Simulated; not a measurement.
# B31N32 defect cell: single point

Aim: for B31N32 defect cell, 5 runs in a chain (single point).

Method: DFT r2SCAN, scalar-relativistic, plane waves, PAW, and further levels as typed in the inputs.

### 1 The system as given

Symmetry: P-6m2, No. 187, hexagonal system. The conventional cell has a = 9.993 Å, b = 9.993 Å, c = 6.636 Å, α = 90.00°, β = 90.00°, γ = 120.00°. N (site symmetry mm2) has 2 B at 1.39 Å as nearest neighbours. B (site symmetry m) has 3 N at 1.39 to 1.46 Å as nearest neighbours. N (site symmetry mm2) is surrounded by 3 B at 1.44 to 1.46 Å. N (site symmetry -6m2) is surrounded by 3 B at 1.44 Å. B (site symmetry mm2) has 3 N at 1.44 Å as nearest neighbours. N (site symmetry m) has 3 B at 1.43 to 1.46 Å as nearest neighbours. N (site symmetry m) has 3 B at 1.44 Å as nearest neighbours. Only part of the 19 independent sites is listed.

The input asks for a charge of -1 e on the cell.

Coordinates:

```
CELL_PARAMETERS angstrom
9.99296 0.00000 0.00000
-4.99648 8.65416 0.00000
0.00000 0.00000 6.63570
ATOMIC_POSITIONS crystal
N 0.17098 0.07900 0.25000
N 0.17098 0.34198 0.25000
N 0.90800 0.07900 0.25000
B 0.08507 0.41610 0.25000
B 0.08507 0.91898 0.25000
B 0.33100 0.16491 0.25000
B 0.33100 0.41609 0.25000
B 0.83388 0.16491 0.25000
B 0.83388 0.91897 0.25000
N 0.41697 0.33348 0.25000
N 0.91649 0.33349 0.25000
N 0.91649 0.83301 0.25000
N 0.08335 0.16667 0.75000
B 0.16661 0.08341 0.75000
B 0.16661 0.33319 0.75000
B 0.91683 0.08341 0.75000
N 0.16699 0.58486 0.25000
N 0.16699 0.83212 0.25000
N 0.41785 0.08299 0.25000
N 0.41785 0.58486 0.25000
N 0.66512 0.08299 0.25000
N 0.66512 0.83212 0.25000
N 0.08322 0.41671 0.75000
N 0.08322 0.91652 0.75000
N 0.33350 0.16680 0.75000
N 0.33350 0.41671 0.75000
N 0.83332 0.16680 0.75000
N 0.83332 0.91652 0.75000
B 0.33332 0.66666 0.25000
B 0.33332 0.91666 0.25000
B 0.58281 0.41640 0.25000
B 0.58332 0.91666 0.25000
B 0.83357 0.41640 0.25000
B 0.83357 0.66717 0.25000
B 0.41638 0.33319 0.75000
B 0.91683 0.33319 0.75000
B 0.91683 0.83364 0.75000
B 0.08386 0.66693 0.25000
B 0.58305 0.16612 0.25000
B 0.58305 0.66693 0.25000
B 0.16653 0.58307 0.75000
B 0.16653 0.83346 0.75000
B 0.41656 0.08349 0.75000
B 0.41656 0.58307 0.75000
B 0.66695 0.08349 0.75000
B 0.66695 0.83346 0.75000
N 0.66663 0.33329 0.25000
N 0.66663 0.58335 0.25000
N 0.91669 0.58335 0.25000
N 0.33333 0.66665 0.75000
N 0.33333 0.91669 0.75000
N 0.58340 0.41670 0.75000
N 0.58337 0.91669 0.75000
N 0.83332 0.41670 0.75000
N 0.83332 0.66662 0.75000
N 0.41665 0.83333 0.25000
N 0.08327 0.66664 0.75000
N 0.58338 0.16675 0.75000
N 0.58338 0.66664 0.75000
B 0.66668 0.33334 0.75000
B 0.66668 0.58334 0.75000
B 0.91668 0.58334 0.75000
B 0.41668 0.83334 0.75000
```

### 2 Single point: B31N32 defect cell, moments +++, charge -1

It takes the final geometry of an earlier run.

Input file input.yaml:

```yaml
crystal:
  lattice:
    - [9.9929600005, -2.0e-10, 0.0]
    - [-4.9964800005, 8.6541572198, 0.0]
    - [0.0, 0.0, 6.6357]
  atoms:
    - { symbol: "N", position: [0.1709782518, 0.0790004927, 0.25], spin: 0.666667 }
    - { symbol: "N", position: [0.1709782518, 0.3419777591, 0.25], spin: 0.666667 }
    - { symbol: "N", position: [0.9080021253, 0.0790010626, 0.25], spin: 0.666666 }
    - { symbol: B, position: [0.0850737909, 0.4160950249, 0.25] }
    - { symbol: B, position: [0.0850737909, 0.918978766, 0.25] }
    - { symbol: B, position: [0.3310000904, 0.1649059768, 0.25] }
    - { symbol: B, position: [0.3310000904, 0.4160941135, 0.25] }
    - { symbol: B, position: [0.8338821303, 0.1649090042, 0.25] }
    - { symbol: B, position: [0.8338821303, 0.9189731262, 0.25] }
    - { symbol: "N", position: [0.4169682965, 0.3334841482, 0.25] }
    - { symbol: "N", position: [0.9164945182, 0.3334851696, 0.25] }
    - { symbol: "N", position: [0.9164945182, 0.8330093486, 0.25] }
    - { symbol: "N", position: [0.0833470962, 0.1666735481, 0.75] }
    - { symbol: B, position: [0.1666076389, 0.083413297, 0.75] }
    - { symbol: B, position: [0.1666076389, 0.3331943419, 0.75] }
    - { symbol: B, position: [0.916826025, 0.0834130125, 0.75] }
    - { symbol: "N", position: [0.1669851265, 0.5848601358, 0.25] }
    - { symbol: "N", position: [0.1669851265, 0.8321249907, 0.25] }
    - { symbol: "N", position: [0.4178536953, 0.0829944261, 0.25] }
    - { symbol: "N", position: [0.4178536953, 0.5848592693, 0.25] }
    - { symbol: "N", position: [0.6651184673, 0.0829948369, 0.25] }
    - { symbol: "N", position: [0.6651184673, 0.8321236303, 0.25] }
    - { symbol: "N", position: [0.0832227164, 0.4167051252, 0.75] }
    - { symbol: "N", position: [0.0832227164, 0.9165175911, 0.75] }
    - { symbol: "N", position: [0.3335032621, 0.1667979311, 0.75] }
    - { symbol: "N", position: [0.3335032621, 0.416705331, 0.75] }
    - { symbol: "N", position: [0.8333151797, 0.1667976972, 0.75] }
    - { symbol: "N", position: [0.8333151797, 0.9165174825, 0.75] }
    - { symbol: B, position: [0.3333184549, 0.6666575192, 0.25] }
    - { symbol: B, position: [0.3333184549, 0.9166609357, 0.25] }
    - { symbol: B, position: [0.5828061825, 0.4164030912, 0.25] }
    - { symbol: B, position: [0.5833213463, 0.9166606732, 0.25] }
    - { symbol: B, position: [0.8335749486, 0.4164042568, 0.25] }
    - { symbol: B, position: [0.8335749486, 0.6671706918, 0.25] }
    - { symbol: B, position: [0.4163808042, 0.3331904021, 0.75] }
    - { symbol: B, position: [0.9168303226, 0.3331901521, 0.75] }
    - { symbol: B, position: [0.9168303226, 0.8336401705, 0.75] }
    - { symbol: B, position: [0.0838569543, 0.6669284771, 0.25] }
    - { symbol: B, position: [0.583049689, 0.1661228179, 0.25] }
    - { symbol: B, position: [0.583049689, 0.6669268711, 0.25] }
    - { symbol: B, position: [0.1665309421, 0.5830721613, 0.75] }
    - { symbol: B, position: [0.1665309421, 0.8334587808, 0.75] }
    - { symbol: B, position: [0.4165621827, 0.0834899527, 0.75] }
    - { symbol: B, position: [0.4165621827, 0.58307223, 0.75] }
    - { symbol: B, position: [0.6669486148, 0.0834898871, 0.75] }
    - { symbol: B, position: [0.6669486148, 0.8334587277, 0.75] }
    - { symbol: "N", position: [0.6666324319, 0.3332868516, 0.25] }
    - { symbol: "N", position: [0.6666324319, 0.5833455803, 0.25] }
    - { symbol: "N", position: [0.9166924275, 0.5833462137, 0.25] }
    - { symbol: "N", position: [0.3333335955, 0.6666463155, 0.75] }
    - { symbol: "N", position: [0.3333335955, 0.91668728, 0.75] }
    - { symbol: "N", position: [0.5833988579, 0.4166994289, 0.75] }
    - { symbol: "N", position: [0.5833744005, 0.9166872002, 0.75] }
    - { symbol: "N", position: [0.8333213815, 0.4166993686, 0.75] }
    - { symbol: "N", position: [0.8333213815, 0.6666220128, 0.75] }
    - { symbol: "N", position: [0.4166532426, 0.8333266213, 0.25] }
    - { symbol: "N", position: [0.083274947, 0.6666374735, 0.75] }
    - { symbol: "N", position: [0.5833833039, 0.1667458432, 0.75] }
    - { symbol: "N", position: [0.5833833039, 0.6666374607, 0.75] }
    - { symbol: B, position: [0.6666785205, 0.3333361432, 0.75] }
    - { symbol: B, position: [0.6666785205, 0.5833423772, 0.75] }
    - { symbol: B, position: [0.9166847724, 0.5833423862, 0.75] }
    - { symbol: B, position: [0.4166806799, 0.83334034, 0.75] }
magnetization:
  spin_polarized: true
total_charge: -1
scf:
  occupations:
    method: explicit
    values: { up: [[1, 1, 1]], down: [[0, 0.5, 0.5]] }
  n_extra_bands: 6
output:
  forces: true
  stress: false
  eigenvalues: true
kpoints:
  mp_grid: { grid: [1, 1, 1] }
hamiltonian:
  xc: r2scan
```

On the command line:

```console
$ dft run input.yaml --threads 8 --pin off --max-ram 20480MiB --backend cpu --events-out ev --progress --plain --runs-dir out
```

What it wrote (excerpt; [...] marks lines left out):

```text
Warning: RAYON_NUM_THREADS=8 ignored (pool sized by the plan → 8); use --threads N
scf.n_extra_bands = 6 over 128 filled bands (N_el = 254.0): the run solves 134 bands
[...]
Pseudopotentials: kind: paw
Pseudopotential: N, paw, valence charge 5, recommended cutoff 500 eV (meta_gga), N.paw
Pseudopotential: B, paw, valence charge 3, recommended cutoff 500 eV (meta_gga), B.paw
Functional definition: r2SCAN
[...]
Crystal: 63 atoms, lattice volume = 573.860 Å³
Basis set: ecut = 500 eV, 14581 PW (Γ), exchange–correlation on 300×300×200 points (64 copies of the dense FFT grid, shifted against one another)
Bands: 134, of which v1, the nominal top of the filled ones, is band 127 counted from 1 (126 counted from 0)
Symmetry: 4 space group operations
Space group: Amm2 (ITA 38), of the structure as read, at distance tolerance 8.3e-5 Å
Magnetic group: BNS 38.187 (UNI 285), of the structure as read, at distance tolerance 8.3e-5 Å
k-points: 1
[...]
Starting moments: Σ|m| = 2 μB on 3 of 63 sites
[...]
SCF iter   1: F=—  HF=-17265.948859 eV  |F-HF|=—  |Δ(HF+E_count)|=         —  Δρ=6.98e-2 (↑6.98e-2 ↓6.94e-2)  dr2=1.08e2  dr2_τ=5.25e0  dr2_m=1.55e-1  M=2.000 μB ∫|m|=2.136 μB  β_m=0.30  ethr=3.10e-3  ⟨swp⟩=6.0  Hψ=1326  notcnv=0
[...]
spin=Collinear: Resta preconditioning applied to the charge; magnetization (m = ρ↑ − ρ↓) channel mixes plain (no charge-response kernel on spin).
[...]
spin-set hold released at iteration 15 (site moments contracting): the magnetisation degrees of freedom join the quasi-Newton model from the next iteration; the mixer history was flushed
[...]
SCF iter  22: F=-17236.253124 eV  HF=-17236.253124 eV  |F-HF|=1.71e-8  |Δ(HF+E_count)|=   1.57e-8  Δρ=7.52e-7 (↑2.50e-7 ↓7.52e-7)  dr2=6.41e-9  dr2_τ=9.08e-11  dr2_m=5.53e-10  M=2.000 μB ∫|m|=2.453 μB  ethr=1.74e-12  ⟨swp⟩=1.0  Hψ=909  notcnv=0
[...]
SCF converged after 22 iterations
Stability not checked: this state was not tested for a lower state beside it, because a typed table of occupations, an excitation or a number of conduction electrons sets the filling, and not the rule of lowest levels first (fill_not_aufbau; see scf.lower_state_search)
Magnetization: 2.0000 μB (128.0000 up, 126.0000 down)
Absolute magnetization: 2.4553 μB (∫|ρ↑−ρ↓|, with the PAW one-centre terms)
Spin contamination: 0.0184 ħ² per cell (⟨S²⟩ above its minimum at these occupations)
[...]
Free energy (F): -17236.253124 eV
[...]
E sigma→0 (E₀):  -17236.253124 eV
Fermi energy:    6.894298 eV
[...]
--- Forces (eV/Å), atoms counted from 1 ---
  atom   1  N      0.18529144    -0.10704655     0.00000000
  atom   2  N     -0.00005931     0.21399037     0.00000000
  atom   3  N     -0.18609709    -0.10744321     0.00000000
  atom   4  B      0.02886994    -0.04197187     0.00000000
  atom   5  B     -0.02191373     0.04598804     0.00000000
  atom   6  B     -0.05077916    -0.00401970     0.00000000
  atom   7  B     -0.02887074    -0.04196619     0.00000000
  atom   8  B      0.05189181    -0.00491125     0.00000000
[...]
--- Band table (eV) ---
[...]
```

It took 9.4 s on 8 threads of AMD EPYC 9R45 (Zen 5), shared host; peak memory 2 GiB.

### 3 Single point

It takes the final geometry of an earlier run.

Input file input.yaml:

```yaml
crystal:
  lattice:
    - [9.9929600005, -2.0e-10, 0.0]
    - [-4.9964800005, 8.6541572198, 0.0]
    - [0.0, 0.0, 6.6357]
  atoms:
    - { symbol: "N", position: [0.1716783123, 0.0813288901, 0.2830811743], spin: 0.666667 }
    - { symbol: "N", position: [0.1716743699, 0.339585252, 0.2834201709], spin: 0.666667 }
    - { symbol: "N", position: [0.9051032074, 0.0771590267, 0.1818482753], spin: 0.666666 }
    - { symbol: B, position: [0.0832457056, 0.4108150818, 0.2542660618] }
    - { symbol: B, position: [0.0831924413, 0.9216760473, 0.2540299302] }
    - { symbol: B, position: [0.3315837159, 0.1659633667, 0.2719810651] }
    - { symbol: B, position: [0.3315795469, 0.4149263617, 0.27209274] }
    - { symbol: B, position: [0.8296165554, 0.1619228196, 0.2154932615] }
    - { symbol: B, position: [0.8295669615, 0.9169025629, 0.2154397306] }
    - { symbol: "N", position: [0.4185724909, 0.3339317663, 0.2690327852] }
    - { symbol: "N", position: [0.9151354637, 0.3303432999, 0.2321924118] }
    - { symbol: "N", position: [0.9151001754, 0.8340117505, 0.2320464741] }
    - { symbol: "N", position: [0.0837570562, 0.1667507117, 0.753397886] }
    - { symbol: B, position: [0.1670130326, 0.0835599515, 0.7540947548] }
    - { symbol: B, position: [0.1670168763, 0.3331992402, 0.7541150393] }
    - { symbol: B, position: [0.9172368894, 0.0834906641, 0.7479805024] }
    - { symbol: "N", position: [0.1653774802, 0.5818563063, 0.2521533612] }
    - { symbol: "N", position: [0.1653667374, 0.8328014035, 0.252018139] }
    - { symbol: "N", position: [0.4166802803, 0.082592249, 0.258472483] }
    - { symbol: "N", position: [0.4166861833, 0.5833653195, 0.2584652368] }
    - { symbol: "N", position: [0.6632128414, 0.0816046053, 0.2458303003] }
    - { symbol: "N", position: [0.6631972879, 0.8308588963, 0.2458528736] }
    - { symbol: "N", position: [0.083539124, 0.4167047055, 0.7531046774] }
    - { symbol: "N", position: [0.0835365494, 0.9165795431, 0.7530352124] }
    - { symbol: "N", position: [0.333940031, 0.1669013839, 0.7584869377] }
    - { symbol: "N", position: [0.3339434449, 0.416787788, 0.7585312952] }
    - { symbol: "N", position: [0.8336454129, 0.1668496391, 0.7417679883] }
    - { symbol: "N", position: [0.833644661, 0.9165397836, 0.7416923853] }
    - { symbol: B, position: [0.3316677625, 0.6647558413, 0.2550557379] }
    - { symbol: B, position: [0.3316569026, 0.9161859676, 0.2550093901] }
    - { symbol: B, position: [0.5834165867, 0.4163395665, 0.2562568455] }
    - { symbol: B, position: [0.580748986, 0.915008267, 0.2476456828] }
    - { symbol: B, position: [0.8334740974, 0.4152636634, 0.2432203654] }
    - { symbol: B, position: [0.8334605439, 0.6674427384, 0.2431743474] }
    - { symbol: B, position: [0.416857894, 0.3333025499, 0.75745633] }
    - { symbol: B, position: [0.9172257308, 0.3332636438, 0.7474400853] }
    - { symbol: B, position: [0.9172260209, 0.8337049239, 0.7473638662] }
    - { symbol: B, position: [0.0830437436, 0.6661602296, 0.2484263093] }
    - { symbol: B, position: [0.5818236725, 0.1655076216, 0.253059635] }
    - { symbol: B, position: [0.5818195615, 0.6655745426, 0.2530559316] }
    - { symbol: B, position: [0.1668909883, 0.583093796, 0.7529704054] }
    - { symbol: B, position: [0.1668870353, 0.8335418962, 0.7529314862] }
    - { symbol: B, position: [0.4169759955, 0.0836358264, 0.7540608634] }
    - { symbol: B, position: [0.4169769748, 0.5830852453, 0.7540948621] }
    - { symbol: B, position: [0.6673290243, 0.0835834613, 0.7448731199] }
    - { symbol: B, position: [0.667328322, 0.8334887152, 0.7448435759] }
    - { symbol: "N", position: [0.6667695842, 0.3327013764, 0.2503080353] }
    - { symbol: "N", position: [0.6667633977, 0.5833232842, 0.2503076198] }
    - { symbol: "N", position: [0.9160723354, 0.5826591698, 0.2459678832] }
    - { symbol: "N", position: [0.3337376086, 0.6666813423, 0.7531179769] }
    - { symbol: "N", position: [0.3337343022, 0.9168009736, 0.7530843321] }
    - { symbol: "N", position: [0.5839226942, 0.4168334213, 0.7540261271] }
    - { symbol: "N", position: [0.5837041719, 0.9167242449, 0.7462421801] }
    - { symbol: "N", position: [0.8337750575, 0.4167907816, 0.7471832644] }
    - { symbol: "N", position: [0.8337756847, 0.6667258463, 0.7471130985] }
    - { symbol: "N", position: [0.4144411034, 0.8318607854, 0.2526072444] }
    - { symbol: "N", position: [0.0836936751, 0.6667186993, 0.7512706161] }
    - { symbol: "N", position: [0.5838095187, 0.1668455274, 0.7498237599] }
    - { symbol: "N", position: [0.5838106245, 0.6667078512, 0.7498189938] }
    - { symbol: B, position: [0.6671377313, 0.3334765876, 0.7500654204] }
    - { symbol: B, position: [0.6671395324, 0.583405726, 0.7500397514] }
    - { symbol: B, position: [0.9171110913, 0.5834267377, 0.7487532889] }
    - { symbol: B, position: [0.4170457942, 0.8333958453, 0.750777864] }
  symmetry: { detect: false }
magnetization:
  spin_polarized: true
total_charge: -1
scf:
  occupations: { method: explicit, values: { up: [[1, 1, 1]], down: [[0, 1, 0]] } }
  n_extra_bands: 6
output:
  forces: true
  stress: false
  eigenvalues: true
kpoints:
  mp_grid: { grid: [1, 1, 1] }
hamiltonian:
  xc: r2scan
```

On the command line:

```console
$ dft run input.yaml --threads 8 --pin off --max-ram 20480MiB --backend cpu --events-out ev --progress --plain --runs-dir out
```

What it wrote (excerpt; [...] marks lines left out):

```text
Warning: RAYON_NUM_THREADS=8 ignored (pool sized by the plan → 8); use --threads N
scf.n_extra_bands = 6 over 128 filled bands (N_el = 254.0): the run solves 134 bands
[...]
[... 4 set-up lines as earlier in the session ...]
[...]
Crystal: 63 atoms, lattice volume = 573.860 Å³
Basis set: ecut = 500 eV, 14581 PW (Γ), exchange–correlation on 300×300×200 points (64 copies of the dense FFT grid, shifted against one another)
Bands: 134, of which v1, the nominal top of the filled ones, is band 127 counted from 1 (126 counted from 0)
Symmetry: 1 space group operations
k-points: 1
[...]
Starting moments: Σ|m| = 2 μB on 3 of 63 sites
[...]
Magnetization: 2.0000 μB (128.0000 up, 126.0000 down)
Absolute magnetization: 2.3947 μB (∫|ρ↑−ρ↓|, with the PAW one-centre terms)
Spin contamination: 0.0181 ħ² per cell (⟨S²⟩ above its minimum at these occupations)
[...]
Free energy (F): -17236.538128 eV
[...]
E sigma→0 (E₀):  -17236.538128 eV
Fermi energy:    6.232599 eV
[...]
--- Forces (eV/Å), atoms counted from 1 ---
  atom   1  N      0.18050373    -0.13752209    -0.02262469
  atom   2  N     -0.03036571     0.23147899    -0.02445851
  atom   3  N      0.13184678     0.07802171     0.08146069
  atom   4  B      0.27183118    -0.08257822     0.02028191
  atom   5  B      0.07091011     0.27294138     0.02111038
  atom   6  B     -0.19119792     0.01388380    -0.04300817
  atom   7  B     -0.08297121    -0.18001885    -0.04232131
  atom   8  B     -0.59856747     0.56869303     0.06286280
[...]
--- Band table (eV) ---
[...]
```

Wall time 13 s (8 threads of AMD EPYC 9R45 (Zen 5), shared host); peak memory 2 GiB.

[end of part 1 of 2]
